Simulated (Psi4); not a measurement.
**GaH2O2 (SMILES [OH][Ga][OH]): a chain of runs**

We compute a series of 8 runs (UTPSSh-D3(BJ)/def2-SVP) of GaH2O2. 

The results are computed with Psi4 1.11.

## (1) The system as given

GaH2O2 has 5 atoms, charge 0, and is taken as a doublet. As SMILES, `[OH][Ga][OH]`. The shape is that of a PBE0-D4/def2-TZVP optimisation. This is one conformer, not always the lowest.

Bond lengths: O1–Ga2 1.804 Å, Ga2–O3 1.795 Å, O1–H4 0.960 Å, O3–H5 0.963 Å. Angles: O1–Ga2–O3 114.9°, Ga2–O1–H4 114.9°, Ga2–O3–H5 111.1°.

## (2) The energy at UTPSSh-D3(BJ)/def2-SVP (density fitting) (run 1)

run.py

```python
import psi4

psi4.set_memory(1600000000)
psi4.set_num_threads(1)
psi4.set_output_file('output.dat', False)

mol = psi4.geometry("""
0 2
O     -0.70033250     0.04081808    -2.40826697
Ga    -0.58902763    -1.42447555     0.66820716
O      1.16822869     0.29271858     3.00674324
H     -1.63914844    -0.87796676    -3.65945464
H      1.85476619     1.82963283     2.31434758
units bohr
symmetry c1
""")

options = {'reference': 'uks'}
psi4.set_options(options)

E, wfn = psi4.energy('tpssh-d3bj2b/def2-SVP', return_wfn=True)
print(f'total energy {E:.8f} hartree = {E * 27.211386:.5f} eV')
```

Launch:

```sh
$ python run.py
```

output.dat (excerpt; [...] marks lines left out):

```text
[...]
  Running in c1 symmetry.
[...]
  Nuclear repulsion =  182.431292315846804
[...]
  Multiplicity = 2
[...]
  Nalpha       = 25
  Nbeta        = 24
[...]
    Number of basis functions: 70
[...]
   @DF-UKS iter   1: -2074.45189650739167   -1.93288e+00   3.59422e-02 DIIS/ADIIS
[...]
   @DF-UKS iter  11: -2076.13643344649699   -2.41330e-08   5.58378e-07 DIIS
[...]
   @S^2 Observed:                7.529140852E-01
[...]
    Orbital Energies [Eh]
    ---------------------
    Alpha Occupied:
       1A   -372.258262     2A    -45.716229     3A    -40.453436
       4A    -40.451401     5A    -40.449942     6A    -19.059878
       7A    -19.048184     8A     -5.439023     9A     -3.723834
      10A     -3.718805    11A     -3.714909    12A     -0.946908
      13A     -0.936011    14A     -0.787176    15A     -0.786852
      16A     -0.784814    17A     -0.780033    18A     -0.775688
      19A     -0.480403    20A     -0.446102    21A     -0.354719
      22A     -0.311511    23A     -0.302891    24A     -0.276157
      25A     -0.214017
    Alpha Virtual:
[...]
  @DF-UKS Final Energy: -2076.13643344649699
   => Energetics <=
    Nuclear Repulsion Energy =            182.4312923158468038
    One-Electron Energy =               -3256.0392824746122642
    Two-Electron Energy =                1081.4130514765338376
    DFT Exchange-Correlation Energy =     -83.9389693687713674
    Empirical Dispersion Energy =          -0.0025253954941473
    VV10 Nonlocal Energy =                  0.0000000000000000
    Total Energy =                      -2076.1364334464969943
[...]
 Multipole Moments:
 ------------------------------------------------------------------------------------
     Multipole            Electronic (a.u.)      Nuclear  (a.u.)        Total (a.u.)
 ------------------------------------------------------------------------------------
 L = 1.  Multiply by 2.5417464519 to convert [e a0] to [Debye]
 Dipole X            :         -1.6793026            1.3598249           -0.3194777
 Dipole Y            :         -3.4535472            3.2045837           -0.2489635
 Dipole Z            :          1.1372177           -1.6796047           -0.5423870
 Magnitude           :                                                    0.6769287
[...]
```

Standard output:

```text
total energy -2076.13643345 hartree = -56494.54988 eV
```

Wall time 44 s (1 thread of Intel Xeon at 2.50GHz (Skylake/Cascade Lake), shared host); peak memory 0.66 GiB.

## (3) The distorted shape: a single-point energy at UTPSSh-D3(BJ)/def2-SVP (density fitting) (run 2)

gah2o2.sdf

```

     RDKit          3D

  5  4  0  0  0  0  0  0  0  0999 V2000
   -0.3161    0.1436   -1.3294 O   0  0  0  0  0  0  0  0  0  0  0  0
   -0.2572   -0.6318    0.2986 Ga  0  0  0  0  0  2  0  0  0  0  0  0
    0.6727    0.2769    1.5361 O   0  0  0  0  0  0  0  0  0  0  0  0
   -0.8129   -0.3426   -1.9915 H   0  0  0  0  0  0  0  0  0  0  0  0
    0.9815    0.9682    1.2247 H   0  0  0  0  0  0  0  0  0  0  0  0
  2  1  1  0
  3  2  1  0
  4  1  1  0
  5  3  1  0
M  RAD  1   2   2
M  END
$$$$
```

job.py

```python
import psi4
from rdkit import Chem

psi4.set_memory(1600000000)
psi4.set_num_threads(1)
psi4.core.set_output_file('output.dat', False)

rd = Chem.SDMolSupplier('gah2o2.sdf', removeHs=False, sanitize=False)[0]
xyz = rd.GetConformer().GetPositions()
atoms = '\n'.join(f'{a.GetSymbol()} {x:.4f} {y:.4f} {z:.4f}' for a, (x, y, z) in zip(rd.GetAtoms(), xyz))
geom = psi4.geometry('0 2\n' + atoms + '\nsymmetry c1')

psi4.set_options(dict(basis='def2-SVP', reference='uks'))

psi4.set_options({'reference': 'uhf', 'stability_analysis': 'follow', 'max_attempts': 5})
psi4.energy("scf")
psi4.set_options({'reference': 'uks', 'stability_analysis': 'none', 'guess': 'read', 'guess_mix': False})

e_tot, wfn = psi4.energy("TPSSH-D3BJ2B", return_wfn=True)
print('E =', round(e_tot, 9))
for k, v in sorted(psi4.core.scalar_variables().items()):
    print(f'{k:45s} {v:18.10f}')
```

Launch:

```sh
$ python job.py
```

output.dat (excerpt; [...] marks lines left out):

```text
[...]
  Running in c1 symmetry.
[...]
  Nuclear repulsion =  183.524493275092226
[...]
  Multiplicity = 2
[...]
  Nalpha       = 25
  Nbeta        = 24
[...]
    Number of basis functions: 70
[...]
   @DF-UHF iter   1: -2072.54241330240075   -3.66703e+00   3.12043e-02 DIIS/ADIIS
[...]
   @DF-UKS iter   8: -2076.10500883117265   -4.67248e-08   4.19371e-07 DIIS
[...]
   @S^2 Observed:                7.528822050E-01
[...]
    Orbital Energies [Eh]
    ---------------------
    Alpha Occupied:
       1A   -372.260309     2A    -45.718250     3A    -40.455469
       4A    -40.453426     5A    -40.451953     6A    -19.061420
       7A    -19.034356     8A     -5.441082     9A     -3.725942
      10A     -3.720891    11A     -3.716901    12A     -0.975299
      13A     -0.947564    14A     -0.789302    15A     -0.789046
      16A     -0.786850    17A     -0.784169    18A     -0.779116
      19A     -0.492841    20A     -0.455644    21A     -0.356598
      22A     -0.314843    23A     -0.305332    24A     -0.279881
      25A     -0.215288
    Alpha Virtual:
[...]
  @DF-UKS Final Energy: -2076.10500883117265
   => Energetics <=
    Nuclear Repulsion Energy =            183.5244932750922260
    One-Electron Energy =               -3257.9270186298153931
    Two-Electron Energy =                1082.3103672212221227
    DFT Exchange-Correlation Energy =     -84.0103301195154017
    Empirical Dispersion Energy =          -0.0025205781563955
    VV10 Nonlocal Energy =                  0.0000000000000000
    Total Energy =                      -2076.1050088311726540
[...]
 Multipole Moments:
 ------------------------------------------------------------------------------------
     Multipole            Electronic (a.u.)      Nuclear  (a.u.)        Total (a.u.)
 ------------------------------------------------------------------------------------
 L = 1.  Multiply by 2.5417464519 to convert [e a0] to [Debye]
 Dipole X            :         -1.6556091            1.3062466           -0.3493625
 Dipole Y            :         -3.3838282            3.0846469           -0.2991813
 Dipole Z            :          1.0823584           -1.6255348           -0.5431764
 Magnitude           :                                                    0.7117614
[...]
```

Standard output:

```text
E = -2076.105008831
CURRENT ENERGY                                  -2076.1050088312
CURRENT REFERENCE ENERGY                        -2076.1050088312
DD SOLVATION ENERGY                                 0.0000000000
DFT FUNCTIONAL TOTAL ENERGY                     -2076.1024882530
DFT TOTAL ENERGY                                -2076.1050088312
DFT VV10 ENERGY                                     0.0000000000
DFT XC ENERGY                                     -84.0103301195
DISPERSION CORRECTION ENERGY                       -0.0025205782
GRID ELECTRONS ALPHA                               25.0000141006
GRID ELECTRONS BETA                                24.0000146456
GRID ELECTRONS TOTAL                               49.0000287462
NUCLEAR REPULSION ENERGY                          183.5244932751
ONE-ELECTRON ENERGY                             -3257.9270186298
PCM POLARIZATION ENERGY                             0.0000000000
PE ENERGY                                           0.0000000000
SCF ITERATION ENERGY                            -2076.1050088312
SCF ITERATIONS                                      8.0000000000
SCF TOTAL ENERGY                                -2076.1050088312
TPSSH-D3(BJ) DISPERSION CORRECTION ENERGY          -0.0025205782
TWO-ELECTRON ENERGY                              1082.3103672212
XC GRID RADIAL POINTS                              75.0000000000
XC GRID SPHERICAL POINTS                          302.0000000000
XC GRID TOTAL POINTS                           109195.0000000000
```

It took 45 s on 1 thread of Intel Xeon at 2.50GHz (Skylake/Cascade Lake), shared host; peak memory 0.69 GiB.

Runs 3 to 6 aren't shown in full; the table further down has their settings and results.

## (4) The distorted shape: the energy at UTPSSh-D3(BJ)/def2-SVP (density fitting) (run 7)

calc.dat

```
memory 1600 MB

molecule geom {
  0 2
  O     -0.806571    -0.954386    -0.834708
  Ga    -0.747671    -1.729786     0.793292
  O      0.182229    -0.821086     2.030792
  H     -1.303371    -1.440586    -1.496808
  H      0.981500     0.968200     1.224700
  symmetry c1
}

set globals {
  reference uks
}

set reference uhf
set stability_analysis follow
set max_attempts 5
energy("scf/def2-SVP")
set reference uks
set stability_analysis none
set guess read
set guess_mix false

e, wfn = energy("tpssh-d3(bj)/def2-SVP", return_wfn=True)
print_variables()
```

Launch:

```sh
$ psi4 -n 1 calc.dat calc.out
```

calc.out (excerpt; [...] marks lines left out):

```text
[...]
  Running in c1 symmetry.
[...]
  Nuclear repulsion =  177.889358097141240
[...]
  Multiplicity = 2
[...]
  Nalpha       = 25
  Nbeta        = 24
[...]
    Number of basis functions: 70
[...]
   @DF-UHF iter   1: -2072.13677943811535   -3.82868e+00   3.16082e-02 DIIS/ADIIS
[...]
   @DF-UKS iter  11: -2075.98239385056422   -4.43692e-08   4.83719e-07 DIIS
[...]
   @S^2 Observed:                1.093811303E+00
[...]
    Orbital Energies [Eh]
    ---------------------
    Alpha Occupied:
       1A   -372.278145     2A    -45.736118     3A    -40.473272
       4A    -40.471653     5A    -40.469600     6A    -19.078746
       7A    -19.058697     8A     -5.457281     9A     -3.741549
      10A     -3.737430    11A     -3.732901    12A     -0.961604
      13A     -0.862456    14A     -0.804730    15A     -0.804304
      16A     -0.802149    17A     -0.794899    18A     -0.770306
      19A     -0.481453    20A     -0.376595    21A     -0.324472
      22A     -0.312018    23A     -0.294116    24A     -0.255767
      25A     -0.234039
    Alpha Virtual:
[...]
  @DF-UKS Final Energy: -2075.98239385056422
   => Energetics <=
    Nuclear Repulsion Energy =            177.8893580971412405
    One-Electron Energy =               -3246.4611419546172328
    Two-Electron Energy =                1076.3716003600509339
    DFT Exchange-Correlation Energy =     -83.7793603135620799
    Empirical Dispersion Energy =          -0.0028500395768126
    VV10 Nonlocal Energy =                  0.0000000000000000
    Total Energy =                      -2075.9823938505642218
[...]
 Multipole Moments:
 ------------------------------------------------------------------------------------
     Multipole            Electronic (a.u.)      Nuclear  (a.u.)        Total (a.u.)
 ------------------------------------------------------------------------------------
 L = 1.  Multiply by 2.5417464519 to convert [e a0] to [Debye]
 Dipole X            :         -2.6018693            1.7884231           -0.8134462
 Dipole Y            :         -5.0589114            4.1640644           -0.8948469
 Dipole Z            :          1.2147938           -2.1118609           -0.8970671
 Magnitude           :                                                    1.5057142
[...]
```

Run time: 47 s. Hardware: 1 thread of Intel Xeon at 2.50GHz (Skylake/Cascade Lake), shared host; peak memory 0.65 GiB.

## (5) The distorted shape: a single-point energy at UTPSSh-D3(BJ)/def2-SVP (density fitting) (run 8)

gah2o2.xyz

```xyz
5
GaH2O2
O     -1.097198    -1.604996    -0.541602
Ga    -1.038298    -2.380396     1.086398
O     -0.108398    -1.471696     2.323898
H     -1.593998    -2.091196    -1.203702
H      0.981500     0.968200     1.224700
```

job.py

```python
import psi4

psi4.set_memory(1600000000)
psi4.set_num_threads(1)
psi4.core.set_output_file('run.log', False)

with open('gah2o2.xyz') as f:
    atoms = ''.join(f.readlines()[2:])
molecule = psi4.geometry('0 2\n' + atoms + 'symmetry c1')

psi4.set_options({
    'reference': 'uks',
})

psi4.set_options({'reference': 'uhf', 'stability_analysis': 'follow', 'max_attempts': 5})
psi4.energy("scf/def2-SVP")
psi4.set_options({'reference': 'uks', 'stability_analysis': 'none', 'guess': 'read', 'guess_mix': False})

result = psi4.energy("tpssh-d3(bj)/def2-SVP", molecule=molecule)
print('E =', round(result, 9))
```

Launch:

```sh
$ python job.py
```

run.log (excerpt; [...] marks lines left out):

```text
[...]
  Running in c1 symmetry.
[...]
  Nuclear repulsion =  176.325628452855710
[...]
  Multiplicity = 2
[...]
  Nalpha       = 25
  Nbeta        = 24
[...]
    Number of basis functions: 70
[...]
   @DF-UHF iter   1: -2072.02309122340421   -3.74740e+00   3.16148e-02 DIIS/ADIIS
[...]
   @DF-UKS iter  12: -2075.96684086164441   -7.39601e-09   2.38769e-07 DIIS
[...]
   @S^2 Observed:                1.251008037E+00
[...]
    Orbital Energies [Eh]
    ---------------------
    Alpha Occupied:
       1A   -372.284112     2A    -45.742095     3A    -40.479243
       4A    -40.477711     5A    -40.475513     6A    -19.084370
       7A    -19.052616     8A     -5.462951     9A     -3.747106
      10A     -3.743210    11A     -3.738460    12A     -0.966407
      13A     -0.860651    14A     -0.810299    15A     -0.809853
      16A     -0.807572    17A     -0.800155    18A     -0.771095
      19A     -0.485476    20A     -0.378775    21A     -0.317468
      22A     -0.316312    23A     -0.285131    24A     -0.253339
      25A     -0.239108
    Alpha Virtual:
[...]
  @DF-UKS Final Energy: -2075.96684086164441
   => Energetics <=
    Nuclear Repulsion Energy =            176.3256284528557103
    One-Electron Energy =               -3243.1110259287024746
    Two-Electron Energy =                1074.6103664037318595
    DFT Exchange-Correlation Energy =     -83.7892481864581669
    Empirical Dispersion Energy =          -0.0025616030709633
    VV10 Nonlocal Energy =                  0.0000000000000000
    Total Energy =                      -2075.9668408616444140
[...]
 Multipole Moments:
 ------------------------------------------------------------------------------------
     Multipole            Electronic (a.u.)      Nuclear  (a.u.)        Total (a.u.)
 ------------------------------------------------------------------------------------
 L = 1.  Multiply by 2.5417464519 to convert [e a0] to [Debye]
 Dipole X            :         -3.0263704            2.0741352           -0.9522353
 Dipole Y            :         -5.9048444            4.8036717           -1.1011727
 Dipole Z            :          1.4490983           -2.4000101           -0.9509118
 Magnitude           :                                                    1.7388405
[...]
```

Standard output:

```text
E = -2075.966840862
```

It took 44 s on 1 thread of Intel Xeon at 2.50GHz (Skylake/Cascade Lake), shared host; peak memory 0.63 GiB.

## (6) The series

```csv
run,start,partner,energy (Eh),dipole moment (D),HOMO energy (eV),LUMO energy (eV),wall time
1,–,base,-2076.136433,1.72,-5.82,-3.60,44 s
2,stable UHF solution,O3–H5 0.82 Å,-2076.105009,1.81,-5.86,-3.61,45 s
3,stable UHF solution,O3–H5 1.11 Å,-2076.124305,1.69,-5.81,-3.61,43 s
4,stable UHF solution,O3–H5 1.25 Å,-2076.097348,1.72,-5.81,-3.66,43 s
5,stable UHF solution,O3–H5 1.44 Å,-2076.057494,1.92,-5.87,-3.78,46 s
6,stable UHF solution,O3–H5 1.73 Å,-2076.010734,2.81,-6.12,-3.93,48 s
7,stable UHF solution,O3–H5 2.12 Å,-2075.982394,3.83,-6.37,-4.18,47 s
8,stable UHF solution,O3–H5 2.89 Å,-2075.966841,4.42,-6.51,-4.22,44 s
```

## (7) Results

| quantity | value |
| --- | --- |
| distorted shape, run 8: total energy | -2075.96684 Eh |
| distorted shape, run 8: dipole moment | 4.42 D |
| distorted shape, run 8: HOMO energy (highest over α and β) | -6.51 eV |
| distorted shape, run 8: LUMO energy (lowest over α and β) | -4.22 eV |
| distorted shape, run 8: dispersion energy | -6.73 kJ/mol |
| distorted shape, run 8: ⟨S²⟩ | 1.251 |
| energy change with the O3–H5 bond stretched from 0.963 to 1.734 Å | 3.420 eV |
| energy change with the O3–H5 bond stretched from 0.963 to 1.445 Å | 2.148 eV |
| energy change with the O3–H5 bond stretched from 0.963 to 2.889 Å | 4.615 eV |
| energy change with the O3–H5 bond stretched from 0.963 to 2.119 Å | 4.192 eV |
| energy change with the O3–H5 bond stretched from 0.963 to 1.252 Å | 1.064 eV |
| energy change with the O3–H5 bond stretched from 0.963 to 1.108 Å | 0.330 eV |
| energy change with the O3–H5 bond shortened from 0.963 to 0.819 Å | 0.855 eV |

With the O3–H5 bond stretched from 0.963 to 1.734 Å the energy rises by 3.42 eV (79 kcal/mol). The first shape isn't relaxed at this level, so the change isn't measured from a minimum. With the O3–H5 bond stretched from 0.963 to 1.445 Å the energy rises by 2.15 eV (50 kcal/mol). With the O3–H5 bond stretched from 0.963 to 2.889 Å the energy rises by 4.61 eV (445 kJ/mol). With the O3–H5 bond stretched from 0.963 to 2.119 Å the energy rises by 4.19 eV (97 kcal/mol). With the O3–H5 bond stretched from 0.963 to 1.252 Å the energy rises by 1.06 eV (25 kcal/mol). With the O3–H5 bond stretched from 0.963 to 1.108 Å the energy rises by 0.33 eV (7.6 kcal/mol). The lowest energy is that of run 1; the highest lies 4.615 eV above it. Spin contamination of the reference: run 8 ⟨S²⟩ = 1.25, run 7 ⟨S²⟩ = 1.09, run 6 ⟨S²⟩ = 0.92. All runs together took 6 min, the longest 48 s.
